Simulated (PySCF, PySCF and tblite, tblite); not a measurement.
# C₆H₁₃N: a scan of pyramidal angle, part 4 of 4

PySCF and tblite. Atoms count from 0. The steps go on from the part before.

## 17. Couplings, coordinate held at -26.5: B3LYP/pcJ-1+6-31G*

What the job is given:

```
{"job": {"kind": "j", "xc": "B3LYP", "basis": {"default": "6-31G*", "H": "pcJ-1", "N": "pcJ-1"}, "nuclei": ["H", "N"], "every": 2, "pop": false}, "charge": 0, "multiplicity": 1}
C      2.609173    -0.384434     0.361652
N      1.320522     0.087200    -0.059681
C      0.328859     0.680698     0.812721
C     -0.772715     0.118086    -0.112759
C     -1.858846    -0.695073     0.572115
C     -1.374702     1.172895    -1.028128
C      0.349116    -0.699533    -0.790315
H      3.406823     0.191070    -0.119678
H      2.723019    -0.287403     1.445651
H      2.740730    -1.438819     0.100077
H      0.304200     0.264254     1.831114
H      0.401657     1.770144     0.876795
H     -2.475352    -1.197948    -0.170680
H     -1.427689    -1.447635     1.228666
H     -2.496502    -0.043872     1.166967
H     -0.586158     1.744959    -1.509302
H     -1.984757     0.703351    -1.797253
H     -2.002400     1.854833    -0.457975
H      0.436696    -0.601387    -1.876044
H      0.333977    -1.768683    -0.530154
```

What it wrote:

```text
coarse grid: 15640 points
cycle   1  E = -291.1706926587  dE =  7.131e-01  |g| = 4.892e-01  |ddm| = 3.557e+00
cycle   2  E = -291.1420438398  dE =  2.865e-02  |g| = 5.981e-01  |ddm| = 1.175e+00
cycle   3  E = -291.2364587188  dE = -9.441e-02  |g| = 7.301e-02  |ddm| = 7.001e-01
cycle   4  E = -291.2372929715  dE = -8.343e-04  |g| = 3.384e-02  |ddm| = 7.703e-02
cycle   5  E = -291.2375209624  dE = -2.280e-04  |g| = 5.368e-03  |ddm| = 2.675e-02
cycle   6  E = -291.2375259032  dE = -4.941e-06  |g| = 2.239e-03  |ddm| = 6.861e-03
final grid: 148080 points
cycle   7  E = -291.1977930592  dE = -5.649e-05  |g| = 9.240e-03  |ddm| = 3.292e-02
cycle   8  E = -291.1977794916  dE =  1.357e-05  |g| = 1.166e-02  |ddm| = 2.052e-02
cycle   9  E = -291.1978151397  dE = -3.565e-05  |g| = 7.928e-04  |ddm| = 1.242e-02
cycle  10  E = -291.1978152722  dE = -1.325e-07  |g| = 2.527e-04  |ddm| = 8.864e-04
cycle  11  E = -291.1978152877  dE = -1.546e-08  |g| = 2.750e-05  |ddm| = 2.120e-04
cycle  12  E = -291.1978152878  dE = -1.212e-10  |g| = 1.655e-05  |ddm| = 3.900e-05
converged SCF energy = -291.1978152878

Indirect spin-spin couplings (Hz)
  i      j    bonds     total        FC       PSO       DSO        SD
  1 N    7 H    2     -4.908    -4.941    -0.023     0.021     0.034
  1 N    8 H    2      1.003     1.218    -0.213     0.034    -0.036
  1 N    9 H    2      1.005     1.220    -0.213     0.034    -0.035
  1 N   10 H    2      0.459     0.748    -0.299     0.044    -0.034
  1 N   11 H    2     -3.959    -3.857    -0.146     0.018     0.026
  1 N   12 H    4      0.176     0.147    -0.111     0.129     0.011
  1 N   13 H    4      0.175     0.146    -0.025     0.026     0.028
  1 N   14 H    4      0.173     0.144    -0.111     0.129     0.011
  1 N   16 H    4      0.226     0.218    -0.118     0.107     0.019
  1 N   17 H    4      0.227     0.219    -0.118     0.107     0.019
  1 N   18 H    2     -3.965    -3.862    -0.147     0.019     0.026
  1 N   19 H    2      0.457     0.746    -0.299     0.044    -0.034
  7 H    8 H    2    -12.272   -11.633     1.853    -2.492         -
  7 H    9 H    2    -12.263   -11.622     1.855    -2.495         -
  7 H   12 H    6     -0.255     0.004     0.817    -1.077         -
  7 H   14 H    6     -0.254     0.005     0.817    -1.076         -
  7 H   16 H    6     -0.170     0.038     0.676    -0.884         -
  7 H   17 H    6     -0.168     0.039     0.676    -0.884         -
  8 H    9 H    2    -15.573   -14.945     1.754    -2.381         -
  8 H   10 H    4      0.336    -0.100    -1.138     1.574         -
  8 H   11 H    4     -0.238    -0.150     0.210    -0.298         -
  8 H   15 H    6     -0.154     0.002     0.675    -0.831         -
  8 H   17 H    6     -0.156     0.049     0.671    -0.876         -
  8 H   18 H    4     -0.464    -0.019     1.461    -1.906         -
  8 H   19 H    4      0.273     0.466     0.562    -0.755         -
  9 H   10 H    4      0.261     0.456     0.569    -0.764         -
  9 H   11 H    4     -0.471    -0.026     1.462    -1.907         -
  9 H   15 H    6     -0.153     0.002     0.674    -0.829         -
  9 H   16 H    6     -0.154     0.051     0.670    -0.874         -
  9 H   18 H    4     -0.240    -0.155     0.203    -0.287         -
  9 H   19 H    4      0.327    -0.109    -1.139     1.574         -
 10 H   11 H    2     -5.764    -5.339     1.461    -1.887         -
 10 H   13 H    4      0.368    -0.101    -1.209     1.679         -
 10 H   14 H    4     -0.187    -0.293    -0.360     0.466         -
 10 H   15 H    4     -0.439     0.057     1.114    -1.611         -
 10 H   16 H    4      0.917     1.449     1.261    -1.793         -
 10 H   17 H    4     -0.363    -0.093     0.529    -0.799         -
 10 H   18 H    4     -0.601     0.091     1.694    -2.387         -
 10 H   19 H    4     -1.039    -0.883     0.248    -0.404         -
 11 H   12 H    4      0.160     0.677     1.201    -1.718         -
 11 H   13 H    4     -0.235     0.195     0.933    -1.362         -
 11 H   14 H    4     -0.367    -0.235     0.198    -0.329         -
 11 H   15 H    4      0.234    -0.112    -0.943     1.290         -
 11 H   18 H    4     -0.891    -0.457     1.167    -1.601         -
 11 H   19 H    4     -0.610     0.082     1.694    -2.387         -
 12 H   13 H    2    -13.417   -12.958     1.950    -2.409         -
 12 H   14 H    2    -14.026   -13.572     2.001    -2.455         -
 12 H   15 H    4     -0.425     0.049     1.046    -1.520         -
 12 H   16 H    4      0.241    -0.148    -0.978     1.366         -
 12 H   17 H    4     -0.430    -0.256     0.351    -0.525         -
 12 H   18 H    4     -0.365    -0.235     0.194    -0.324         -
 12 H   19 H    4     -0.185    -0.294    -0.369     0.478         -
 13 H   14 H    2    -13.428   -12.970     1.949    -2.407         -
 13 H   15 H    4      3.072     3.608     1.325    -1.861         -
 13 H   16 H    4     -0.440     0.033     1.050    -1.523         -
 13 H   17 H    4     -0.443     0.030     1.048    -1.520         -
 13 H   18 H    4     -0.238     0.192     0.934    -1.365         -
 13 H   19 H    4      0.369    -0.099    -1.205     1.673         -
 14 H   15 H    4     -0.417     0.057     1.046    -1.520         -
 14 H   16 H    4     -0.427    -0.255     0.346    -0.518         -
 14 H   17 H    4      0.240    -0.150    -0.982     1.372         -
 14 H   18 H    4      0.167     0.683     1.200    -1.716         -
 15 H   16 H    2    -13.410   -12.943     1.913    -2.381         -
 15 H   17 H    2    -13.427   -12.960     1.912    -2.379         -
 15 H   18 H    4      0.229    -0.115    -0.937     1.281         -
 15 H   19 H    4     -0.444     0.053     1.115    -1.612         -
 16 H   17 H    2    -13.496   -13.056     1.991    -2.432         -
 16 H   19 H    4     -0.363    -0.092     0.529    -0.800         -
 17 H   19 H    4      0.915     1.446     1.261    -1.793         -
 18 H   19 H    2     -5.836    -5.414     1.458    -1.881         -
```

It took 42 s on 1 thread of AMD EPYC 7B13, shared host; peak memory 1.1 GiB.

Key values: HOMO -5.31 eV, LUMO 1.26 eV; dipole 0.68 D.

## 18. Couplings, coordinate held at 26.9: B3LYP/pcJ-1+6-31G*

What the job is given:

```
{"job": {"kind": "j", "xc": "B3LYP", "basis": {"default": "6-31G*", "H": "pcJ-1", "N": "pcJ-1"}, "nuclei": ["H", "N"], "every": 2, "pop": false}, "charge": 0, "multiplicity": 1}
C      2.597557    -0.406305     0.387015
N      1.170608    -0.458536     0.411528
C      0.314717     0.616490     0.869577
C     -0.769182     0.118739    -0.113300
C     -1.866017    -0.686675     0.566221
C     -1.357406     1.175945    -1.033276
C      0.336934    -0.765286    -0.732584
H      3.001597     0.375949    -0.281667
H      2.958280    -0.214134     1.397292
H      2.978113    -1.371898     0.054680
H      0.079167     0.561480     1.935451
H      0.679659     1.627185     0.632792
H     -2.483483    -1.187330    -0.177261
H     -1.430378    -1.437073     1.220338
H     -2.502111    -0.032421     1.159488
H     -0.570875     1.752820    -1.515249
H     -1.962763     0.706100    -1.806294
H     -1.987576     1.858796    -0.466333
H      0.711934    -0.376691    -1.691045
H      0.118137    -1.830806    -0.839738
```

What it wrote:

```text
coarse grid: 15640 points
cycle   1  E = -291.1749149352  dE =  7.145e-01  |g| = 4.887e-01  |ddm| = 3.554e+00
cycle   2  E = -291.1467218986  dE =  2.819e-02  |g| = 5.958e-01  |ddm| = 1.169e+00
cycle   3  E = -291.2404734524  dE = -9.375e-02  |g| = 7.415e-02  |ddm| = 6.969e-01
cycle   4  E = -291.2413389039  dE = -8.655e-04  |g| = 3.397e-02  |ddm| = 7.852e-02
cycle   5  E = -291.2415686280  dE = -2.297e-04  |g| = 5.405e-03  |ddm| = 2.688e-02
cycle   6  E = -291.2415735862  dE = -4.958e-06  |g| = 2.271e-03  |ddm| = 6.864e-03
final grid: 148080 points
cycle   7  E = -291.2016576592  dE = -5.509e-05  |g| = 8.852e-03  |ddm| = 3.122e-02
cycle   8  E = -291.2016454283  dE =  1.223e-05  |g| = 1.110e-02  |ddm| = 1.982e-02
cycle   9  E = -291.2016781580  dE = -3.273e-05  |g| = 7.933e-04  |ddm| = 1.211e-02
cycle  10  E = -291.2016782871  dE = -1.290e-07  |g| = 2.654e-04  |ddm| = 8.940e-04
cycle  11  E = -291.2016783032  dE = -1.616e-08  |g| = 3.282e-05  |ddm| = 1.987e-04
cycle  12  E = -291.2016783034  dE = -1.419e-10  |g| = 1.944e-05  |ddm| = 4.093e-05
converged SCF energy = -291.2016783034

Indirect spin-spin couplings (Hz)
  i      j    bonds     total        FC       PSO       DSO        SD
  1 N    7 H    2      0.456     0.562    -0.168     0.058     0.005
  1 N    8 H    2     -1.054    -0.981    -0.079     0.012    -0.005
  1 N    9 H    2     -1.055    -0.983    -0.079     0.012    -0.006
  1 N   10 H    2     -3.868    -3.761    -0.146     0.018     0.021
  1 N   11 H    2      0.401     0.698    -0.310     0.044    -0.031
  1 N   12 H    4      0.222     0.214    -0.114     0.105     0.018
  1 N   14 H    4      0.223     0.214    -0.114     0.105     0.018
  1 N   15 H    4      0.182     0.155    -0.032     0.028     0.030
  1 N   16 H    4      0.179     0.149    -0.111     0.129     0.011
  1 N   17 H    4      0.177     0.148    -0.111     0.129     0.011
  1 N   18 H    2      0.399     0.696    -0.309     0.044    -0.031
  1 N   19 H    2     -3.877    -3.770    -0.146     0.018     0.021
  7 H    8 H    2    -10.944   -10.323     1.799    -2.420         -
  7 H    9 H    2    -10.948   -10.327     1.799    -2.420         -
  7 H   10 H    4      0.507     0.854     1.023    -1.369         -
  7 H   11 H    4      1.398     1.153    -0.672     0.917         -
  7 H   12 H    6     -0.213     0.042     0.793    -1.047         -
  7 H   13 H    6     -0.180     0.029     0.822    -1.030         -
  7 H   14 H    6     -0.213     0.041     0.792    -1.047         -
  7 H   15 H    6      0.185     0.049    -0.408     0.544         -
  7 H   16 H    6     -0.188    -0.010     0.480    -0.658         -
  7 H   17 H    6     -0.188    -0.010     0.483    -0.661         -
  7 H   18 H    4      1.400     1.154    -0.672     0.917         -
  7 H   19 H    4      0.509     0.855     1.022    -1.369         -
  8 H    9 H    2    -15.268   -14.568     1.878    -2.579         -
  8 H   10 H    4      0.272     0.204    -0.233     0.302         -
  8 H   11 H    4      0.287     0.299     0.025    -0.037         -
  8 H   12 H    6     -0.205     0.046     0.822    -1.073         -
  8 H   16 H    6     -0.202     0.073     0.856    -1.131         -
  8 H   18 H    4     -1.180    -0.753     1.296    -1.723         -
  8 H   19 H    4     -0.861    -0.512     1.242    -1.591         -
  9 H   10 H    4     -0.861    -0.512     1.242    -1.591         -
  9 H   11 H    4     -1.178    -0.751     1.296    -1.723         -
  9 H   14 H    6     -0.205     0.046     0.822    -1.073         -
  9 H   17 H    6     -0.204     0.072     0.856    -1.132         -
  9 H   18 H    4      0.286     0.298     0.026    -0.038         -
  9 H   19 H    4      0.274     0.206    -0.232     0.300         -
 10 H   11 H    2     -5.998    -5.565     1.475    -1.908         -
 10 H   12 H    4     -0.165     0.303     1.067    -1.536         -
 10 H   13 H    4      0.214    -0.115    -0.903     1.233         -
 10 H   15 H    4     -0.253     0.172     0.920    -1.345         -
 10 H   17 H    4     -0.358    -0.230     0.183    -0.310         -
 10 H   18 H    4     -0.764    -0.074     1.689    -2.379         -
 10 H   19 H    4     -0.582    -0.136     1.214    -1.660         -
 11 H   12 H    4      0.886     1.415     1.264    -1.794         -
 11 H   13 H    4     -0.460     0.037     1.126    -1.624         -
 11 H   14 H    4     -0.389    -0.112     0.546    -0.823         -
 11 H   15 H    4      0.375    -0.110    -1.250     1.734         -
 11 H   17 H    4     -0.192    -0.293    -0.348     0.449         -
 11 H   18 H    4     -0.944    -0.817     0.167    -0.294         -
 11 H   19 H    4     -0.754    -0.064     1.689    -2.379         -
 12 H   13 H    2    -13.433   -12.965     1.911    -2.380         -
 12 H   14 H    2    -13.534   -13.093     1.988    -2.429         -
 12 H   15 H    4     -0.436     0.038     1.049    -1.523         -
 12 H   16 H    4      0.240    -0.146    -0.976     1.362         -
 12 H   17 H    4     -0.426    -0.254     0.345    -0.517         -
 12 H   18 H    4     -0.390    -0.113     0.548    -0.825         -
 13 H   14 H    2    -13.413   -12.944     1.912    -2.381         -
 13 H   15 H    4      3.071     3.607     1.323    -1.860         -
 13 H   16 H    4     -0.429     0.045     1.045    -1.519         -
 13 H   17 H    4     -0.418     0.056     1.045    -1.518         -
 13 H   18 H    4     -0.464     0.034     1.127    -1.625         -
 13 H   19 H    4      0.213    -0.115    -0.898     1.226         -
 14 H   15 H    4     -0.435     0.037     1.046    -1.519         -
 14 H   16 H    4     -0.430    -0.255     0.351    -0.526         -
 14 H   17 H    4      0.240    -0.150    -0.984     1.374         -
 14 H   18 H    4      0.884     1.413     1.264    -1.794         -
 14 H   19 H    4     -0.166     0.303     1.068    -1.537         -
 15 H   16 H    2    -13.455   -12.997     1.947    -2.405         -
 15 H   17 H    2    -13.428   -12.968     1.947    -2.406         -
 15 H   18 H    4      0.367    -0.115    -1.242     1.723         -
 15 H   19 H    4     -0.261     0.166     0.923    -1.349         -
 16 H   17 H    2    -13.962   -13.506     2.005    -2.460         -
 16 H   18 H    4     -0.192    -0.297    -0.359     0.464         -
 16 H   19 H    4     -0.356    -0.230     0.180    -0.306         -
 18 H   19 H    2     -6.031    -5.599     1.475    -1.907         -
```

It took 43 s on 1 thread of AMD EPYC 7B13, shared host; peak memory 1.1 GiB.

In short: HOMO -5.39 eV, LUMO 1.26 eV; dipole 0.52 D.

## 19. The scan in numbers

What the job is given:

```
{"job": {"smiles": "CN1CC(C)(C)C1", "charge": 0, "mult": 1, "motion": "pyramidal angle", "what": "nitrogen in a small ring", "atoms": [1], "drives": [{"terms": [["t", [6, 0, 2, 1], 0.3333333333333333], ["t", [0, 2, 6, 1], 0.3333333333333333], ["t", [2, 6, 0, 1], 0.3333333333333333]], "values": [-1.3, -1, -0.7, -0.35, 0, 0.35, 0.7, 1, 1.3], "scaled": true}], "study": "scan", "seed": 953, "jobs": [{"kind": "nmr", "xc": "PBE0", "basis": "pcSseg-1", "every": 1}, {"kind": "j", "xc": "B3LYP", "basis": {"default": "6-31G*", "H": "pcJ-1", "N": "pcJ-1"}, "nuclei": ["H", "N"], "every": 2}], "xc": "PBE0", "basis": "pcSseg-1", "kind": "scan"}, "charge": 0, "multiplicity": 1}
C      2.553132    -0.362225     0.347914
N      1.143195    -0.580980     0.517016
C      0.313051     0.560381     0.906268
C     -0.761333     0.103627    -0.099609
C     -1.889660    -0.676920     0.557307
C     -1.302865     1.175779    -1.030896
C      0.335020    -0.809277    -0.682218
H      2.780984     0.456253    -0.356354
H      2.991263    -0.119665     1.315768
H      3.010194    -1.278542    -0.024909
H      0.039307     0.553546     1.962793
H      0.751700     1.533535     0.650277
H     -2.502769    -1.164262    -0.198360
H     -1.480657    -1.436181     1.218366
H     -2.522519    -0.009861     1.139456
H     -0.492853     1.730154    -1.500533
H     -1.908616     0.723474    -1.813886
H     -1.922753     1.877702    -0.476269
H      0.782980    -0.406868    -1.600044
H      0.078051    -1.858991    -0.835125
```

What it wrote:

```text
coordinate    xTB      DFT (kcal/mol)
   -42.30    5.115    6.163
   -35.70    2.486    3.212
   -26.50    3.438    3.621
   -13.60    6.161    5.452
     0.20    7.075    5.884
    14.00    5.174    4.148
    26.90    1.648    1.105
    36.10    0.000    0.000
    42.90    2.035    2.364
```

Shieldings (ppm) of atoms that vary much, hydrogens weighed ten times:

```
coordinate (°)  DFT energy (kcal/mol)     N1     C0     H7    H18    H11
         -42.3                   6.16  244.0  130.4  28.44  28.15  28.16
         -35.7                   3.21  250.6  137.6  28.54  28.37  28.37
         -26.5                   3.62  263.7  143.3  28.57  28.33  28.32
         -13.6                   5.45  276.9  148.0  28.63  28.22  28.22
           0.2                   5.88  279.5  149.9  28.78  28.25  28.24
          14.0                   4.15  270.3  149.1  29.05  28.48  28.48
          26.9                   1.10  253.4  145.5  29.48  28.92  28.91
          36.1                   0.00  241.9  139.8  29.82  29.26  29.26
          42.9                   2.36  236.2  132.7  29.96  29.35  29.36
```

Couplings (Hz) that vary most:

```
coordinate (°)  N1–H7  N1–H18  N1–H11  N1–H10  N1–H19  H10–H11
         -42.3   -6.2    -5.6    -5.6     0.0     0.0     -8.3
         -26.5   -4.9    -4.0    -4.0     0.5     0.5     -5.8
           0.2   -1.0    -0.4    -0.4    -0.6    -0.6     -4.3
          26.9    0.5     0.4     0.4    -3.9    -3.9     -6.0
          42.9   -0.1     0.0     0.0    -5.2    -5.2     -8.8
```

## 20. Outcome

What follows sums up all 4 parts.

| quantity | value |
| --- | --- |
| energy range along the scan | DFT 6.16, xTB 7.08 kcal/mol |
| range of σ(N1) | 236.2 to 279.5 ppm |

**Reading.** The coupling N1–H7 swings from -6.2 to 0.5 Hz along the coordinate. The DFT energy changes by 6.16 kcal/mol over the points computed, against kT of 0.59 kcal/mol at 298 K.
